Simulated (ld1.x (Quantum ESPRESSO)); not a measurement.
# A TM potential for aluminium, from input to tests, part 2 of 2

Aim: build the potential from the settings below, then test how well it stands in for the atom: other configurations, scattering, ghost states and the plane-wave cutoff that it needs.

ld1.x (Quantum ESPRESSO) 7.5; LDA (PZ), non-relativistic. Earlier steps stand in the parts before.

### Step 3. Configuration tests

The input, Al.test.in:

```
 &input
   title='Al', zed=13., rel=0, dft='PZ', iswitch=2,
   config='[Ne] 3s1 3p2'
 /
 &test
   file_pseudo='Al.UPF', nconf=10,
   configts(1)='2s2 2p6 3s1 3p2',
   configts(2)='2s2 2p6 3s2 3p1',
   configts(3)='2s2 2p6 3s2 3p0',
   configts(4)='2s2 2p6 3s1 3p0',
   configts(5)='2s2 2p6 3s0 3p0',
   configts(6)='2s1 2p6 3s2 3p1',
   configts(7)='2s2 2p6 3s0 3p3',
   configts(8)='2s2 2p6 3s2 3p1.3',
   configts(9)='2s2 2p6 3s1 3p2', lsdts(9)=1,
   configts(10)='2s2 2p6 3s2 3p1', lsdts(10)=1
 /
```

Launch:

```bash
$ ld1.x < Al.test.in > Al.test.out
```

Al.test.out, the pseudopotential blocks:

```text
     ---------------------- Testing the pseudopotential ----------------------

     Al

     atomic number is 13.00   valence charge is 11.00
     dft =PZ   lsd =0 sic =0 latt =0  beta=0.20 tr2=1.0E-14
     mesh =1135 r(mesh) = 100.48924 xmin = -7.00 dx = 0.01250

     n l     nl             e AE (Ry)        e PS (Ry)    De AE-PS (Ry)
     1 0     2S   1( 2.00)       -7.99793       -7.99793       -0.00000
     2 1     2P   1( 6.00)       -5.25533       -5.25533       -0.00000
     2 0     3S   1( 1.00)       -0.63480       -0.63766        0.00286
     3 1     3P   1( 2.00)       -0.25092       -0.25068       -0.00024

     eps = 4.6E-15  iter = 12

     Etot =    -482.241535 Ry,    -241.120767 Ha,   -6561.230331 eV
     Etotps =  -168.017321 Ry,     -84.008660 Ha,   -2285.992102 eV

     Ekin =     131.544568 Ry,      65.772284 Ha,    1789.755018 eV
     Encl =    -295.332160 Ry,    -147.666080 Ha,   -4018.198743 eV
     Ehrt =     118.686575 Ry,      59.343288 Ha,    1614.813123 eV
     Ecxc =     -26.962407 Ry,     -13.481204 Ha,    -366.842236 eV
     (Ecc =      -5.908176 Ry,      -2.954088 Ha,     -80.384834 eV)
     Epseu=     -95.953896 Ry,     -47.976948 Ha,   -1305.519264 eV

     ---------------------- End of pseudopotential test ----------------------

     ---------------------- Testing the pseudopotential ----------------------

     Al

     atomic number is 13.00   valence charge is 11.00
     dft =PZ   lsd =0 sic =0 latt =0  beta=0.20 tr2=1.0E-14
     mesh =1135 r(mesh) = 100.48924 xmin = -7.00 dx = 0.01250

     n l     nl             e AE (Ry)        e PS (Ry)    De AE-PS (Ry)
     1 0     2S   1( 2.00)       -7.86814       -7.87213        0.00399
     2 1     2P   1( 6.00)       -5.12660       -5.12998        0.00338
     2 0     3S   1( 2.00)       -0.57419       -0.57737        0.00318
     3 1     3P   1( 1.00)       -0.20554       -0.20821        0.00267

     eps = 7.9E-15  iter = 12

     Etot =    -482.618011 Ry,    -241.309006 Ha,   -6566.352557 eV
     Etotps =  -168.395664 Ry,     -84.197832 Ha,   -2291.139731 eV
     dEtot_ae =      -0.376477 Ry
     dEtot_ps =      -0.378344 Ry,   Delta E=       0.001867 Ry

     Ekin =     131.079334 Ry,      65.539667 Ha,    1783.425192 eV
     Encl =    -297.188480 Ry,    -148.594240 Ha,   -4043.455256 eV
     Ehrt =     119.866213 Ry,      59.933106 Ha,    1630.862905 eV
     Ecxc =     -27.057757 Ry,     -13.528879 Ha,    -368.139540 eV
     (Ecc =      -5.908176 Ry,      -2.954088 Ha,     -80.384834 eV)
     Epseu=     -95.094974 Ry,     -47.547487 Ha,   -1293.833032 eV

     ---------------------- End of pseudopotential test ----------------------

     ---------------------- Testing the pseudopotential ----------------------

     Al

     atomic number is 13.00   valence charge is 11.00
     dft =PZ   lsd =0 sic =0 latt =0  beta=0.20 tr2=1.0E-14
     mesh =1135 r(mesh) = 100.48924 xmin = -7.00 dx = 0.01250

     n l     nl             e AE (Ry)        e PS (Ry)    De AE-PS (Ry)
     1 0     2S   1( 2.00)       -8.48328       -8.49463        0.01136  !
     2 1     2P   1( 6.00)       -5.74257       -5.75319        0.01062  !
     2 0     3S   1( 2.00)       -1.09490       -1.11735        0.02245  !
     3 1     3P   1( 0.00)       -0.67385       -0.70072        0.02687  !

     eps = 9.0E-15  iter = 15

     Etot =    -482.187564 Ry,    -241.093782 Ha,   -6560.496029 eV
     Etotps =  -167.951318 Ry,     -83.975659 Ha,   -2285.094090 eV
     dEtot_ae =       0.053970 Ry
     dEtot_ps =       0.066003 Ry,   Delta E=      -0.012032 Ry

     Ekin =     130.360833 Ry,      65.180416 Ha,    1773.649488 eV
     Encl =    -290.589604 Ry,    -145.294802 Ha,   -3953.672981 eV
     Ehrt =     113.496544 Ry,      56.748272 Ha,    1544.199143 eV
     Ecxc =     -26.566586 Ry,     -13.283293 Ha,    -361.456823 eV
     (Ecc =      -5.908176 Ry,      -2.954088 Ha,     -80.384834 eV)
     Epseu=     -94.652504 Ry,     -47.326252 Ha,   -1287.812917 eV

     ---------------------- End of pseudopotential test ----------------------

     ---------------------- Testing the pseudopotential ----------------------

     Al

     atomic number is 13.00   valence charge is 11.00
     dft =PZ   lsd =0 sic =0 latt =0  beta=0.20 tr2=1.0E-14
     mesh =1135 r(mesh) = 100.48924 xmin = -7.00 dx = 0.01250

     n l     nl             e AE (Ry)        e PS (Ry)    De AE-PS (Ry)
     1 0     2S   1( 2.00)       -9.38433       -9.39667        0.01235  !
     2 1     2P   1( 6.00)       -6.64358       -6.65598        0.01240  !
     2 0     3S   1( 1.00)       -1.75601       -1.81322        0.05721  !
     3 1     3P   1( 0.00)       -1.27866       -1.34088        0.06222  !

     eps = 1.0E-15  iter = 12

     Etot =    -480.765908 Ry,    -240.382954 Ha,   -6541.153407 eV
     Etotps =  -166.492058 Ry,     -83.246029 Ha,   -2265.239842 eV
     dEtot_ae =       1.475627 Ry
     dEtot_ps =       1.525263 Ry,   Delta E=      -0.049636 Ry

     Ekin =     129.701302 Ry,      64.850651 Ha,    1764.676116 eV
     Encl =    -280.352983 Ry,    -140.176491 Ha,   -3814.396647 eV
     Ehrt =     105.137004 Ry,      52.568502 Ha,    1430.461813 eV
     Ecxc =     -25.876951 Ry,     -12.938475 Ha,    -352.073850 eV
     (Ecc =      -5.908176 Ry,      -2.954088 Ha,     -80.384834 eV)
     Epseu=     -95.100431 Ry,     -47.550215 Ha,   -1293.907274 eV

     ---------------------- End of pseudopotential test ----------------------

     ---------------------- Testing the pseudopotential ----------------------

     Al

     atomic number is 13.00   valence charge is 11.00
     dft =PZ   lsd =0 sic =0 latt =0  beta=0.20 tr2=1.0E-14
     mesh =1135 r(mesh) = 100.48924 xmin = -7.00 dx = 0.01250

     n l     nl             e AE (Ry)        e PS (Ry)    De AE-PS (Ry)
     1 0     2S   1( 2.00)      -10.40071      -10.41465        0.01393  !
     2 1     2P   1( 6.00)       -7.65928       -7.67513        0.01585  !
     2 0     3S   1( 0.00)       -2.36037       -2.57105        0.21069  !
     3 1     3P   1( 0.00)       -1.82347       -2.05172        0.22825  !

     eps = 8.6E-15  iter = 14

     Etot =    -478.679917 Ry,    -239.339959 Ha,   -6512.772061 eV
     Etotps =  -164.304147 Ry,     -82.152074 Ha,   -2235.471804 eV
     dEtot_ae =       3.561617 Ry
     dEtot_ps =       3.713173 Ry,   Delta E=      -0.151556 Ry

     Ekin =     128.725600 Ry,      64.362800 Ha,    1751.401015 eV
     Encl =    -268.635004 Ry,    -134.317502 Ha,   -3654.965427 eV
     Ehrt =      96.523880 Ry,      48.261940 Ha,    1313.274284 eV
     Ecxc =     -25.151152 Ry,     -12.575576 Ha,    -342.198862 eV
     (Ecc =      -5.908176 Ry,      -2.954088 Ha,     -80.384834 eV)
     Epseu=     -95.767470 Ry,     -47.883735 Ha,   -1302.982814 eV

     ---------------------- End of pseudopotential test ----------------------

     ---------------------- Testing the pseudopotential ----------------------

     Al

     atomic number is 13.00   valence charge is 11.00
     dft =PZ   lsd =0 sic =0 latt =0  beta=0.20 tr2=1.0E-14
     mesh =1135 r(mesh) = 100.48924 xmin = -7.00 dx = 0.01250

     n l     nl             e AE (Ry)        e PS (Ry)    De AE-PS (Ry)
     1 0     2S   1( 1.00)       -9.75188       -9.76285        0.01096  !
     2 1     2P   1( 6.00)       -7.04576       -7.05964        0.01388  !
     2 0     3S   1( 2.00)       -1.33966       -1.34626        0.00660  !
     3 1     3P   1( 1.00)       -0.85306       -0.85932        0.00626  !

     eps = 4.3E-15  iter = 12

     Etot =    -473.829297 Ry,    -236.914649 Ha,   -6446.776012 eV
     Etotps =  -159.597643 Ry,     -79.798821 Ha,   -2171.436551 eV
     dEtot_ae =       8.412237 Ry
     dEtot_ps =       8.419678 Ry,   Delta E=      -0.007440 Ry

     Ekin =     133.962349 Ry,      66.981175 Ha,    1822.650616 eV
     Encl =    -268.338392 Ry,    -134.169196 Ha,   -3650.929809 eV
     Ehrt =     102.727507 Ry,      51.363754 Ha,    1397.678936 eV
     Ecxc =     -25.243421 Ry,     -12.621710 Ha,    -343.454238 eV
     (Ecc =      -5.908176 Ry,      -2.954088 Ha,     -80.384834 eV)
     Epseu=    -102.705687 Ry,     -51.352843 Ha,   -1397.382056 eV

     ---------------------- End of pseudopotential test ----------------------

     ---------------------- Testing the pseudopotential ----------------------

     Al

     atomic number is 13.00   valence charge is 11.00
     dft =PZ   lsd =0 sic =0 latt =0  beta=0.20 tr2=1.0E-14
     mesh =1135 r(mesh) = 100.48924 xmin = -7.00 dx = 0.01250

     n l     nl             e AE (Ry)        e PS (Ry)    De AE-PS (Ry)
     1 0     2S   1( 2.00)       -8.11617       -8.11259       -0.00358
     2 1     2P   1( 6.00)       -5.37234       -5.36945       -0.00289
     2 0     3S   1( 0.00)       -0.68674       -0.68985        0.00311
     3 1     3P   1( 3.00)       -0.28995       -0.28783       -0.00212

     eps = 2.6E-16  iter = 14

     Etot =    -481.851027 Ry,    -240.925513 Ha,   -6555.917200 eV
     Etotps =  -167.622627 Ry,     -83.811314 Ha,   -2280.622030 eV
     dEtot_ae =       0.390508 Ry
     dEtot_ps =       0.394693 Ry,   Delta E=      -0.004185 Ry

     Ekin =     132.100708 Ry,      66.050354 Ha,    1797.321692 eV
     Encl =    -293.527625 Ry,    -146.763812 Ha,   -3993.646783 eV
     Ehrt =     117.635940 Ry,      58.817970 Ha,    1600.518502 eV
     Ecxc =     -26.883719 Ry,     -13.441859 Ha,    -365.771627 eV
     (Ecc =      -5.908176 Ry,      -2.954088 Ha,     -80.384834 eV)
     Epseu=     -96.947932 Ry,     -48.473966 Ha,   -1319.043814 eV

     ---------------------- End of pseudopotential test ----------------------

     ---------------------- Testing the pseudopotential ----------------------

     Al

     atomic number is 13.00   valence charge is 11.00
     dft =PZ   lsd =0 sic =0 latt =0  beta=0.20 tr2=1.0E-14
     mesh =1135 r(mesh) = 100.48924 xmin = -7.00 dx = 0.01250

     n l     nl             e AE (Ry)        e PS (Ry)    De AE-PS (Ry)
     1 0     2S   1( 2.00)       -7.72658       -7.72671        0.00013
     2 1     2P   1( 6.00)       -4.98493       -4.98447       -0.00046
     2 0     3S   1( 2.00)       -0.44527       -0.44392       -0.00134
     3 1     3P   1( 1.30)       -0.09101       -0.08815       -0.00285

     eps = 5.2E-15  iter = 17

     Etot =    -482.662100 Ry,    -241.331050 Ha,   -6566.952418 eV
     Etotps =  -168.439703 Ry,     -84.219852 Ha,   -2291.738911 eV
     dEtot_ae =      -0.420566 Ry
     dEtot_ps =      -0.422383 Ry,   Delta E=       0.001817 Ry

     Ekin =     131.181577 Ry,      65.590789 Ha,    1784.816283 eV
     Encl =    -298.737605 Ry,    -149.368803 Ha,   -4064.532181 eV
     Ehrt =     121.451730 Ry,      60.725865 Ha,    1652.434973 eV
     Ecxc =     -27.169197 Ry,     -13.584599 Ha,    -369.655762 eV
     (Ecc =      -5.908176 Ry,      -2.954088 Ha,     -80.384834 eV)
     Epseu=     -95.166208 Ry,     -47.583104 Ha,   -1294.802223 eV

     ---------------------- End of pseudopotential test ----------------------

     ---------------------- Testing the pseudopotential ----------------------

     Al

     atomic number is 13.00   valence charge is 11.00
     dft =PZ   lsd =1 sic =0 latt =0  beta=0.20 tr2=1.0E-14
     mesh =1135 r(mesh) = 100.48924 xmin = -7.00 dx = 0.01250

     n l     nl             e AE (Ry)        e PS (Ry)    De AE-PS (Ry)
     1 0     2S   1( 1.00)       -7.96491       -7.97788        0.01297  !
     2 1     2P   1( 3.00)       -5.22385       -5.23694        0.01309  !
     2 0     3S   1( 1.00)       -0.67959       -0.67045       -0.00914  !
     3 1     3P   1( 2.00)       -0.28845       -0.27811       -0.01034  !
     1 0     2S   2( 1.00)       -7.94222       -7.95621        0.01398  !
     2 1     2P   2( 3.00)       -5.19688       -5.21144        0.01456  !
     2 0     3S   2( 0.00)       -0.44431       -0.55430        0.10999  !
     3 1     3P   2( 0.00)       -0.09398       -0.12218        0.02819  !

     eps = 6.5E-15  iter = 22

     Etot =    -482.361381 Ry,    -241.180691 Ha,   -6562.860925 eV
     Etotps =  -168.092006 Ry,     -84.046003 Ha,   -2287.008246 eV
     dEtot_ae =      -0.119846 Ry
     dEtot_ps =      -0.074685 Ry,   Delta E=      -0.045161 Ry

     Ekin =     131.649695 Ry,      65.824848 Ha,    1791.185352 eV
     Encl =    -295.666461 Ry,    -147.833230 Ha,   -4022.747131 eV
     Ehrt =     118.982751 Ry,      59.491376 Ha,    1618.842803 eV
     Ecxc =     -27.066883 Ry,     -13.533441 Ha,    -368.263698 eV
     (Ecc =      -5.908176 Ry,      -2.954088 Ha,     -80.384834 eV)
     Epseu=     -95.991109 Ry,     -47.995555 Ha,   -1306.025572 eV

     ---------------------- End of pseudopotential test ----------------------

     ---------------------- Testing the pseudopotential ----------------------

     Al

     atomic number is 13.00   valence charge is 11.00
     dft =PZ   lsd =1 sic =0 latt =0  beta=0.20 tr2=1.0E-14
     mesh =1135 r(mesh) = 100.48924 xmin = -7.00 dx = 0.01250

     n l     nl             e AE (Ry)        e PS (Ry)    De AE-PS (Ry)
     1 0     2S   1( 1.00)       -7.86519       -7.87108        0.00588  !
     2 1     2P   1( 3.00)       -5.12429       -5.12948        0.00519  !
     2 0     3S   1( 1.00)       -0.59118       -0.58956       -0.00163
     3 1     3P   1( 1.00)       -0.22116       -0.21931       -0.00186
     1 0     2S   2( 1.00)       -7.86038       -7.86635        0.00597  !
     2 1     2P   2( 3.00)       -5.11814       -5.12361        0.00547  !
     2 0     3S   2( 1.00)       -0.54707       -0.55945        0.01238  !
     3 1     3P   2( 0.00)       -0.18067       -0.19238        0.01171  !

     eps = 9.6E-15  iter = 18

     Etot =    -482.627988 Ry,    -241.313994 Ha,   -6566.488304 eV
     Etotps =  -168.402385 Ry,     -84.201193 Ha,   -2291.231174 eV
     dEtot_ae =      -0.386454 Ry
     dEtot_ps =      -0.385065 Ry,   Delta E=      -0.001389 Ry

     Ekin =     131.089411 Ry,      65.544706 Ha,    1783.562304 eV
     Encl =    -297.224062 Ry,    -148.612031 Ha,   -4043.939375 eV
     Ehrt =     119.900525 Ry,      59.950262 Ha,    1631.329746 eV
     Ecxc =     -27.068084 Ry,     -13.534042 Ha,    -368.280045 eV
     (Ecc =      -5.908176 Ry,      -2.954088 Ha,     -80.384834 eV)
     Epseu=     -95.100176 Ry,     -47.550088 Ha,   -1293.903804 eV

     ---------------------- End of pseudopotential test ----------------------
```

Excitation and ionisation energies from 2s2 2p6 3s1 3p2, with the error of the potential. Spin-polarised rows fill open shells by Hund's rule and count from the unpolarised reference.

```csv
valence configuration,charge,ΔE all-electron (eV),error AE − PS (meV)
2s2 2p6 3s2 3p1,0,-5.122,+25
2s2 2p6 3s2 3p0,+1,0.734,-164
2s2 2p6 3s1 3p0,+2,20.077,-675
2s2 2p6 3s0 3p0,+3,48.458,-2062
2s1 2p6 3s2 3p1,+1,114.454,-101
2s2 2p6 3s0 3p3,0,5.313,-57
2s2 2p6 3s2 3p1.3,-0.3,-5.722,+25
2s2 2p6 3s1 3p2 (spin-polarised),0,-1.631,-614
2s2 2p6 3s2 3p1 (spin-polarised),0,-5.258,-19
```

### Step 4. Logarithmic derivatives

Taken from the files of the generation run. The phase is arctan(r·u′/u) with u = r·R, unwrapped, with energies in Ry. A pole is an energy at which the radial function vanishes at the test radius. The pseudo phase is shifted by a multiple of π to meet the all-electron one at the reference energy. Levels narrower than the energy grid can be missing from the poles. The last column is the largest difference on the grid between −1 and +1 Ry.

```tsv
channel	radius (bohr)	reference (Ry)	poles AE	poles PS	window around the reference with phases within 0.05 rad (Ry)	largest difference near zero (rad)
s	0.60	-8.00	none	none	the whole range	0.006
p	0.60	-5.26	none	none	the whole range	0.001
```

Phases (rad) along the scan:

```
E (Ry)    s AE    s PS    p AE    p PS
-10.00  -0.111  -0.112   0.433   0.434
 -9.52  -0.194  -0.194   0.360   0.361
 -9.04  -0.276  -0.277   0.280   0.281
 -8.56  -0.358  -0.358   0.193   0.194
 -8.08  -0.437  -0.437   0.099   0.099
 -7.60  -0.512  -0.512  -0.002  -0.001
 -7.12  -0.585  -0.585  -0.106  -0.106
 -6.64  -0.653  -0.653  -0.213  -0.213
 -6.16  -0.716  -0.717  -0.321  -0.321
 -5.68  -0.776  -0.776  -0.425  -0.425
 -5.20  -0.831  -0.832  -0.526  -0.526
 -4.72  -0.881  -0.883  -0.621  -0.621
 -4.24  -0.928  -0.930  -0.709  -0.708
 -3.76  -0.972  -0.974  -0.789  -0.789
 -3.28  -1.012  -1.015  -0.862  -0.862
 -2.80  -1.049  -1.052  -0.929  -0.928
 -2.32  -1.083  -1.087  -0.989  -0.988
 -1.84  -1.114  -1.118  -1.043  -1.042
 -1.36  -1.144  -1.148  -1.092  -1.091
 -0.88  -1.171  -1.176  -1.136  -1.135
 -0.40  -1.196  -1.201  -1.175  -1.175
  0.08  -1.219  -1.225  -1.212  -1.211
  0.56  -1.241  -1.247  -1.245  -1.244
  1.04  -1.262  -1.268  -1.275  -1.274
  1.52  -1.281  -1.288  -1.302  -1.301
  2.00  -1.299  -1.306  -1.328  -1.326
  2.48  -1.316  -1.323  -1.351  -1.349
  2.96  -1.331  -1.340  -1.373  -1.371
  3.44  -1.347  -1.355  -1.393  -1.391
  3.92  -1.361  -1.370  -1.412  -1.410
  4.40  -1.374  -1.384  -1.429  -1.427
  4.88  -1.387  -1.397  -1.446  -1.443
```

### Step 5. Plane-wave convergence, by spherical Bessel functions

A separate test, outside the generator: the pseudo-atom's Hamiltonian at the reference potential is diagonalised in spherical Bessel functions j_l(qr) that vanish at 20 bohr, with q² up to the cutoff.

Even at 400 Ry an occupied level stays 723 mRy from its reference, so no cutoffs are read. The ghost test is not conclusive.

### Step 6. What came out

The summary covers parts 1 to 2.

```
                                                quantity                           value
                                                 cutoffs                  not determined
                                            bound ghosts                  not determined
                       largest miss of a reference level                     39 meV (3s)
         largest test error (AE − PS), unpolarised tests  -2062 meV, for 2s2 2p6 3s0 3p0
largest phase difference near zero energy, channels read                       0.006 rad
```

Already in the reference configuration the 3s level is off by 39 meV; it has no partial wave or projector of its own. The worst unpolarised test, 2s2 2p6 3s0 3p0, is off by 2062 meV on 48.5 eV; by total energies transferability rates as poor. That test lies far up in energy; among those under 40 eV, nearer to bonding, the largest error is 675 meV. Even at 400 Ry an occupied level stays 723 mRy from its reference, so no cutoffs are read. Ghosts could not be judged. Near zero energy the phases of the channels with partial waves agree within 0.006 rad. These are tests on the free atom; a crystal test is still owed.

Time and hardware: the calculation behind this needed 1.1 s of wall time on one thread (processor not recorded).
